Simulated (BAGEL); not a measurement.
**GaPH4S (SMILES S[PH][GaH2]) at HF/6-31G(d) (density fitting with qzvpp-jkfit, spherical functions)**

What is the vertical ionisation energy of GaPH4S at HF/6-31G* (density fitting with qzvpp-jkfit, spherical functions)? 

Program for the calculation: BAGEL 1.2.2.

24 further runs of the same task are left out: 2 that didn't finish, 22 set aside as unsound or not needed.

### 1 Starting point

GaPH4S has 7 atoms, charge 0, and is taken as a singlet. SMILES: `S[PH][GaH2]`. The shape comes from GFN2-xTB, which is rough for such elements, and wasn't checked as a minimum. This is one conformer, not always the lowest.

Bond lengths: S1–P2 2.136 Å, P2–Ga3 2.356 Å, S1–H4 1.332 Å, P2–H5 1.406 Å, Ga3–H6 1.582 Å, Ga3–H7 1.586 Å. Angles: S1–P2–Ga3 83.5°, S1–P2–H5 95.5°, Ga3–P2–H5 94.7°, P2–S1–H4 96.7°, P2–Ga3–H6 122.3°, P2–Ga3–H7 125.3°, H6–Ga3–H7 111.9°.

### 2 The energy at HF/6-31G(d) (density fitting with qzvpp-jkfit, spherical functions)

Input file input.json:

```json
{ "bagel": [

{
  "title": "molecule",
  "basis": "6-31gs.json",
  "df_basis": "qzvpp-jkfit",
  "angstrom": "true",
  "geometry": [
    { "atom": "S", "xyz": [   -1.317890,   -1.108650,   -0.053080 ] },
    { "atom": "P", "xyz": [   -0.723770,    0.819160,   -0.756430 ] },
    { "atom": "Ga", "xyz": [    1.161970,    0.436840,    0.603440 ] },
    { "atom": "H", "xyz": [   -2.630020,   -0.928090,   -0.192580 ] },
    { "atom": "H", "xyz": [   -0.113180,    0.350390,   -1.933390 ] },
    { "atom": "H", "xyz": [    1.228830,    0.917720,    2.108650 ] },
    { "atom": "H", "xyz": [    2.394060,   -0.487380,    0.223390 ] }
  ]
},
{ "title": "hf" },
{ "title": "print", "file": "orbitals.molden", "orbitals": "true" }

]}
```

The basis set 6-31G* is read from a file made from the Basis Set Exchange's data (not shown).

The run is started by

```
$ BAGEL_NUM_THREADS=1 BAGEL input.json > input.out
```

Standard output:

```text
* using 1 threads per process

  ===============================================================
  ===============================================================

  *** Geometry ***

  { "atom" : "S", "xyz" : [     -2.490451,     -2.095045,     -0.100307 ] },
  { "atom" : "P", "xyz" : [     -1.367727,      1.547988,     -1.429446 ] },
  { "atom" : "Ga", "xyz" : [      2.195805,      0.825508,      1.140336 ] },
  { "atom" : "H", "xyz" : [     -4.970018,     -1.753836,     -0.363923 ] },
  { "atom" : "H", "xyz" : [     -0.213879,      0.662141,     -3.653578 ] },
  { "atom" : "H", "xyz" : [      2.322152,      1.734239,      3.984771 ] },
  { "atom" : "H", "xyz" : [      4.524118,     -0.921015,      0.422146 ] },

  Number of auxiliary basis functions:      594

  Since a DF basis is specified, we compute 2- and 3-index integrals:
    o Being stored without compression. Storage requirement is 0.027 GB

  Number of basis functions:       76
  Number of electrons      :       66

    * METHOD: MOLECULE                             0.40

  *** RHF ***

  === Nuclear Repulsion ===
   309.9875832626

      * DIIS with orbital gradients will be used.

  === RHF iteration (6-31gs.json) ===
      0      -2663.45426384          0.00791444           0.13
      1      -2663.50039500          0.00401058           0.13
      2      -2663.50640285          0.00132691           0.13
      3      -2663.50767434          0.00021411           0.13
      4      -2663.50773868          0.00005746           0.13
      5      -2663.50774433          0.00001679           0.13
      6      -2663.50774487          0.00000527           0.13
      7      -2663.50774492          0.00000171           0.13
      8      -2663.50774492          0.00000066           0.13
      9      -2663.50774493          0.00000026           0.13
     10      -2663.50774493          0.00000011           0.13
     11      -2663.50774493          0.00000003           0.13
     12      -2663.50774493          0.00000001           0.13
     13      -2663.50774493          0.00000000           0.13
    * SCF iteration converged.

    * Permanent dipole moment:
           (   -0.013132,    -0.398244,     0.322202) a.u.

    * METHOD: HF                                   2.09

    * METHOD: PRINT                                0.01

  ===============================================================
```

Wall time 2.7 s (1 thread of Arm Neoverse V2, shared host); peak memory 0.14 GiB.

### 3 The doublet cation

Input file input.json:

```json
{ "bagel": [

{
  "title": "molecule",
  "basis": "6-31gs.json",
  "df_basis": "qzvpp-jkfit",
  "angstrom": true,
  "geometry": [
    { "atom": "S", "xyz": [      -1.317890,      -1.108650,      -0.053080 ] },
    { "atom": "P", "xyz": [      -0.723770,       0.819160,      -0.756430 ] },
    { "atom": "Ga", "xyz": [       1.161970,       0.436840,       0.603440 ] },
    { "atom": "H", "xyz": [      -2.630020,      -0.928090,      -0.192580 ] },
    { "atom": "H", "xyz": [      -0.113180,       0.350390,      -1.933390 ] },
    { "atom": "H", "xyz": [       1.228830,       0.917720,       2.108650 ] },
    { "atom": "H", "xyz": [       2.394060,      -0.487380,       0.223390 ] }
  ]
},

{ "title": "uhf", "charge": 1, "nopen": 1 },

{ "title": "print", "file": "orbitals.molden", "orbitals": true }

]}
```

The basis set 6-31G* is read from a file made from the Basis Set Exchange's data (not shown).

The run is started by

```
$ BAGEL_NUM_THREADS=1 BAGEL input.json > input.out
```

Standard output:

```text
* using 1 threads per process

  ===============================================================
  ===============================================================

  *** Geometry ***

  { "atom" : "S", "xyz" : [     -2.490451,     -2.095045,     -0.100307 ] },
  { "atom" : "P", "xyz" : [     -1.367727,      1.547988,     -1.429446 ] },
  { "atom" : "Ga", "xyz" : [      2.195805,      0.825508,      1.140336 ] },
  { "atom" : "H", "xyz" : [     -4.970018,     -1.753836,     -0.363923 ] },
  { "atom" : "H", "xyz" : [     -0.213879,      0.662141,     -3.653578 ] },
  { "atom" : "H", "xyz" : [      2.322152,      1.734239,      3.984771 ] },
  { "atom" : "H", "xyz" : [      4.524118,     -0.921015,      0.422146 ] },

  Number of auxiliary basis functions:      594

  Since a DF basis is specified, we compute 2- and 3-index integrals:
    o Being stored without compression. Storage requirement is 0.027 GB

  Number of basis functions:       76
  Number of electrons      :       66

    * METHOD: MOLECULE                             0.41

  *** Open-shell HF ***

  === Nuclear Repulsion ===
   309.9875832626

      * DIIS with orbital gradients will be used.

  === UHF iteration (6-31gs.json) ===
      0      -2663.09185166          0.01899758           0.27
      1      -2663.16726392          0.01015492           0.26
      2      -2663.17838438          0.00634502           0.26
      3      -2663.18238112          0.00132710           0.26
      4      -2663.18419898          0.00082411           0.26
      5      -2663.18530513          0.00065906           0.26
      6      -2663.18687968          0.00050128           0.26
      7      -2663.18812876          0.00034147           0.26
      8      -2663.18867092          0.00021608           0.27
      9      -2663.18890897          0.00014799           0.26
     10      -2663.18897149          0.00008785           0.26
     11      -2663.18899343          0.00005302           0.26
     12      -2663.18900111          0.00003183           0.26
     13      -2663.18900325          0.00001635           0.26
     14      -2663.18900398          0.00000778           0.26
     15      -2663.18900426          0.00000450           0.26
     16      -2663.18900437          0.00000315           0.26
     17      -2663.18900444          0.00000211           0.26
     18      -2663.18900446          0.00000160           0.26
     19      -2663.18900447          0.00000128           0.26
     20      -2663.18900448          0.00000095           0.26
     21      -2663.18900449          0.00000061           0.26
     22      -2663.18900449          0.00000036           0.26
     23      -2663.18900449          0.00000020           0.26
     24      -2663.18900449          0.00000012           0.26
     25      -2663.18900449          0.00000007           0.26
     26      -2663.18900449          0.00000005           0.26
     27      -2663.18900449          0.00000003           0.26
     28      -2663.18900449          0.00000002           0.26
     29      -2663.18900449          0.00000002           0.26
     30      -2663.18900449          0.00000001           0.26
     31      -2663.18900449          0.00000001           0.26
    * SCF iteration converged.

    * S^2 (UHF) is 0.7686

    * Permanent dipole moment:
           (    0.895978,    -0.789480,     1.044404) a.u.

    * METHOD: UHF                                  8.70

    * METHOD: PRINT                                0.01

  ===============================================================
```

Run time: 9.3 s. Hardware: 1 thread of Arm Neoverse V2, shared host; peak memory 0.14 GiB.

### 4 Results

Level: HF/6-31G* (density fitting with qzvpp-jkfit, spherical functions).

| quantity | value |
| --- | --- |
| singlet GaPH4S: total energy | -2663.50774 Eh |
| singlet GaPH4S: dipole moment | 1.30 D |
| singlet GaPH4S: HOMO energy | -9.81 eV |
| singlet GaPH4S: LUMO energy | 0.86 eV |
| singlet GaPH4S: HOMO–LUMO gap | 10.68 eV |
| doublet cation: total energy | -2663.18900 Eh |
| doublet cation: ⟨S²⟩ | 0.769 |
| vertical ionisation energy (to the doublet cation) | 8.673 eV |

The vertical ionisation energy comes to 8.67 eV (837 kJ/mol). −ε(HOMO) before ionisation, 9.81 eV, is 1.14 eV above this ionisation energy.
